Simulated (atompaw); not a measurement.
**A PAW (atompaw) potential for lithium, from input to tests**

Aim: build the potential from the settings below, then test how well it stands in for the atom: scattering, ghost states and the plane-wave cutoff that it needs.

The numbers are computed with atompaw 4.2.0.5 (PBE, scalar-relativistic, spin-unpolarised reference atom).

## Step 1: The design

The settings as typed:

| Quantity | Value |
| --- | --- |
| element | lithium (Li, Z = 3) |
| type | PAW |
| frozen core | [He] |
| valence charge | 1 |
| reference configuration | 2s1 2p0 |
| partial waves | 2s (bound): rc 2.00 bohr; 2s channel at 3.6 Ry: rc 2.00 bohr; 2p (bound, empty): rc 3.00 bohr; 2p channel at 3.85 Ry: rc 3.00 bohr; 3d channel at -0.15 Ry: rc 3.00 bohr; 3d channel at 1.7 Ry: rc 3.00 bohr |
| local potential | bessel scheme, radius 2.75 bohr |
| core correction | smooth core density matched at 2.60 bohr |
| augmentation charge | sinc compensation charge, radius 2.35 bohr; PAW radius 3.00 bohr; waves and projectors: custom rrkj gramschmidtortho |

An earlier all-electron run gives the scale for the radii.

All-electron outer shells of the reference configuration (PBE, scalar-relativistic, ld1.x):

```tsv
shell	level (eV)	outermost node (bohr)	outermost maximum (bohr)
1s	-51.85	–	0.36
2s	-2.87	0.83	3.12
2p	-1.09	–	3.81
```

## Step 2: Generation

Li.input

```
Li 3
GGA-PBE scalarrelativistic loggrid 1500 logderivrange -2 5 176
2 2 0 0 0 0
2 0 1
2 1 0
0 0 0
c
v
v
2
3.00 2.35 2.75 2.60
y
3.6
n
y
3.85
n
y
-0.15
y
1.7
n
custom rrkj gramschmidtortho sinc
bessel
2.00
2.00
3.00
3.00
3.00
3.00
PWSCFOUT
UPFDX 0.0125d0 UPFXMIN -7.d0 UPFZMESH 3.d0
END
```

Run with:

```
$ atompaw < Li.input > Li.log
```

Output in the file Li (summary file):

```text
 Completed calculations for Li (AE)

 Exchange-correlation type: GGA, Perdew-Burke-Ernzerhof

 Radial integration grid is logarithmic 
 r0 =   2.3230853E-03 h =   6.9692560E-03   n =      1500 rmax =   8.0000000E+01

 Scalar relativistic calculation

 AEatom converged in  20 iterations
   nz     =   3.00
   delta  =       3.632946259301E-17

 All Electron Orbital energies:         
  n  l      occupancy      energy
  1  0      2.0000000E+00 -3.8112491E+00
  2  0      1.0000000E+00 -2.1124894E-01
  2  1      0.0000000E+00 -8.0103356E-02

 Total energy
   Total                    :      -14.90439578696278

 ---
 Completed calculations for Li (SC)

 Exchange-correlation type: GGA, Perdew-Burke-Ernzerhof

 Radial integration grid is logarithmic 
 r0 =   2.3230853E-03 h =   6.9692560E-03   n =      1500 rmax =   8.0000000E+01

 Scalar relativistic calculation

 SCatom converged in   1 iterations
   nz     =   3.00
   delta  =       1.873899400121E-19

 Valence Electron Orbital energies:         
  n  l      occupancy      energy
   2  0      1.0000000E+00 -2.1124894E-01
   2  1      0.0000000E+00 -8.0103356E-02

 Total energy
   Total                    :      -14.90439578696091
   Valence                  :       -3.69947760279468

 PAW parameters: 
       lmax =            2
         rc =    3.0004496019213001     
        irc =         1029
   rc_shape =    2.3504910837878472     
    rc_vloc =    2.7595387180808513     
    rc_core =    2.6097677074089511     
   Vloc: truncated form - Vps(r)=A.sin(qr)/r for r<rc
   Projector type: RRKJ pseudization + Gram-Schmidt ortho.
   Sinc^2 compensation charge shape zeroed at   2.3505E+00

 Number of basis functions     6
 No.   n  nodes  l      Energy         Cp coeff         Occ
  1    2    1    0   -0.2112489E+00  0.1000000E+01  0.1000000E+01
  2  999    2    0    0.3600000E+01  0.8481005E+00  0.0000000E+00
  3    2    0    1   -0.8010336E-01  0.1000000E+01  0.0000000E+00
  4  999    1    1    0.3850000E+01  0.7065973E+00  0.0000000E+00
  5  999    0    2   -0.1500000E+00  0.1000000E+01  0.0000000E+00
  6  999    1    2    0.1700000E+01 -0.2469633E+00  0.0000000E+00

 Eigenvalues of overlap operator (in the basis of projectors):
    1        1.66126603E-02
    2        7.87504652E-02
    3        2.63814288E-01
    4        3.26256347E+00
    5        4.11973145E+01
    6        5.60659340E+01

 Orbital leakage outside PAW augmentation regions
   orb  is_core?  %out_of_sphere
   1 0    T           0.01
   2 0    F          67.18
   2 1    F          79.62

 Summary of PAW energies
   Total valence energy     :     -3.69947783854803
   Smooth energy            :      2.66432922072126
   One center               :     -6.36380705926929
   Smooth kinetic           :      2.47395970101525
   Vloc energy              :      0.40614763418994
   Smooth exch-corr         :     -0.52098139039797
   One-center xc            :     -3.05303215415821

  Detected negative values for pseudo core + nhat
    which may cause trouble 
  Please try reducing rc_core and or adjusting compensation charge shape
```

Run time: 0.65 s. Hardware: 1 thread, shared host.

Partial waves on a coarse radial grid (AE all-electron, PS pseudo):

```csv
r (bohr),2s AE,2s PS,2p AE,2p PS
0.115,0.1319,0.2381,0.0053,0.0019
0.231,0.1830,0.4518,0.0183,0.0078
0.346,0.1852,0.6148,0.0356,0.0173
0.462,0.1591,0.7142,0.0556,0.0303
0.577,0.1171,0.7417,0.0769,0.0463
0.692,0.0668,0.7009,0.0989,0.0649
0.808,0.0124,0.6018,0.1211,0.0859
0.923,-0.0422,0.4629,0.1430,0.1083
1.038,-0.0955,0.3032,0.1645,0.1319
1.154,-0.1467,0.1404,0.1855,0.1562
1.269,-0.1942,-0.0069,0.2057,0.1804
1.385,-0.2385,-0.1310,0.2252,0.2045
1.500,-0.2785,-0.2257,0.2436,0.2277
1.615,-0.3147,-0.2940,0.2610,0.2498
1.731,-0.3474,-0.3420,0.2777,0.2708
1.846,-0.3767,-0.3761,0.2937,0.2902
1.962,-0.4034,-0.4034,0.3095,0.3082
2.077,-0.4271,-0.4271,0.3245,0.3245
2.192,-0.4477,-0.4477,0.3386,0.3393
2.308,-0.4656,-0.4656,0.3520,0.3529
2.423,-0.4805,-0.4805,0.3642,0.3651
2.538,-0.4928,-0.4928,0.3755,0.3761
2.654,-0.5026,-0.5026,0.3858,0.3861
2.769,-0.5099,-0.5099,0.3950,0.3951
2.885,-0.5151,-0.5151,0.4032,0.4032
3.000,-0.5182,-0.5182,0.4103,0.4103
```

## Step 3: Logarithmic derivatives

Taken from the files of the generation run. The phase is arctan(r·u′/u) with u = r·R, unwrapped, with energies in Ry. A pole is an energy at which the radial function vanishes at the test radius. The pseudo phase is shifted by a multiple of π to meet the all-electron one at the reference energy. Levels narrower than the energy grid can be missing from the poles. The last column is the largest difference on the grid between −1 and +1 Ry.

| channel | radius (bohr) | reference (Ry) | poles AE | poles PS | window around the reference with phases within 0.05 rad (Ry) | largest difference near zero (rad) |
| --- | --- | --- | --- | --- | --- | --- |
| s | 3.00 | -0.21 | 1.01 | 1.00 | below 2.8 | 0.002 |
| p | 3.00 | -0.08 | 0.94, 4.67 | 1.11, 4.78 | below 0.8 | 0.052 |
| d | 3.00 | -0.15 | 2.73 | 2.74 | below 4.5 | 0.000 |

Phases (rad) along the scan:

```csv
E (Ry),p AE,p PS,d AE,d PS
-2.00,1.322,1.333,1.355,1.355
-1.52,1.281,1.292,1.331,1.331
-1.04,1.211,1.222,1.297,1.297
-0.56,1.053,1.063,1.245,1.245
-0.08,0.397,0.397,1.154,1.154
0.40,-1.177,-1.135,0.955,0.955
0.88,-1.545,-1.493,0.300,0.300
1.36,-1.710,-1.636,-0.911,-0.911
1.84,-1.905,-1.768,-1.334,-1.333
2.32,-2.533,-2.070,-1.491,-1.490
2.80,-4.086,-3.761,-1.581,-1.581
3.28,-4.473,-4.454,-1.656,-1.655
3.76,-4.599,-4.599,-1.742,-1.738
4.24,-4.668,-4.666,-1.893,-1.878
4.72,-4.717,-4.708,-2.401,-2.292
```

## Step 4: Plane-wave convergence, by spherical Bessel functions

This step uses the generator's waves and projectors in a separate script. Basis: spherical Bessel functions vanishing at 20 bohr, q² up to the cutoff; potential fixed at the reference.

All-electron valence levels (Ry): 2s -0.2112, 2p -0.0801. The lowest levels of each channel (Ry) by cutoff; the last column sums, over occupied levels, occupation times the distance from the level at 400 Ry. A positive value at high cutoff is not a bound level.

```csv
cutoff (Ry),s #1,p #1,d #1,f #1,Σ f·Δε (mRy)
8,-0.1939,-0.0800,0.0439,0.0982,17.3
12,-0.1953,-0.0800,0.0439,0.0982,16.0
18,-0.2005,-0.0801,0.0439,0.0982,10.8
21,-0.2055,-0.0801,0.0439,0.0982,5.7
30,-0.2106,-0.0801,0.0439,0.0982,0.7
40,-0.2111,-0.0801,0.0439,0.0982,0.2
400,-0.2112,-0.0801,0.0439,0.0982,0.0
```

The sum stays within 10 mRy from 21 Ry and within 1 mRy from 30 Ry. The sum leaves out empty levels, which can need more. Ghost test: no level below the all-electron spectrum of its channel (s, p, d, f tested).

## Step 5: Summary of results

| quantity | value |
| --- | --- |
| cutoffs for 10 and 1 mRy, occupied levels | 21 Ry and 30 Ry |
| bound ghosts | none found |
| largest phase difference near zero energy, channels read | 0.052 rad |
| lowest eigenvalue of the overlap (Bessel basis) | 0.012 (s) |
| share of valence orbitals outside the PAW sphere | 2s 67 %, 2p 80 % |
| UPF file | not written |

In words: It counts as soft on the atom at that tolerance, with 21 Ry needed at the looser tolerance. The Bessel-basis test finds no level below the valence levels. Near zero energy the largest phase difference among the channels read is 0.05 rad, in the p channel. The pseudo core plus compensation charge is negative at some radii, so no UPF file was written. These are tests on the free atom; a crystal test is still owed.
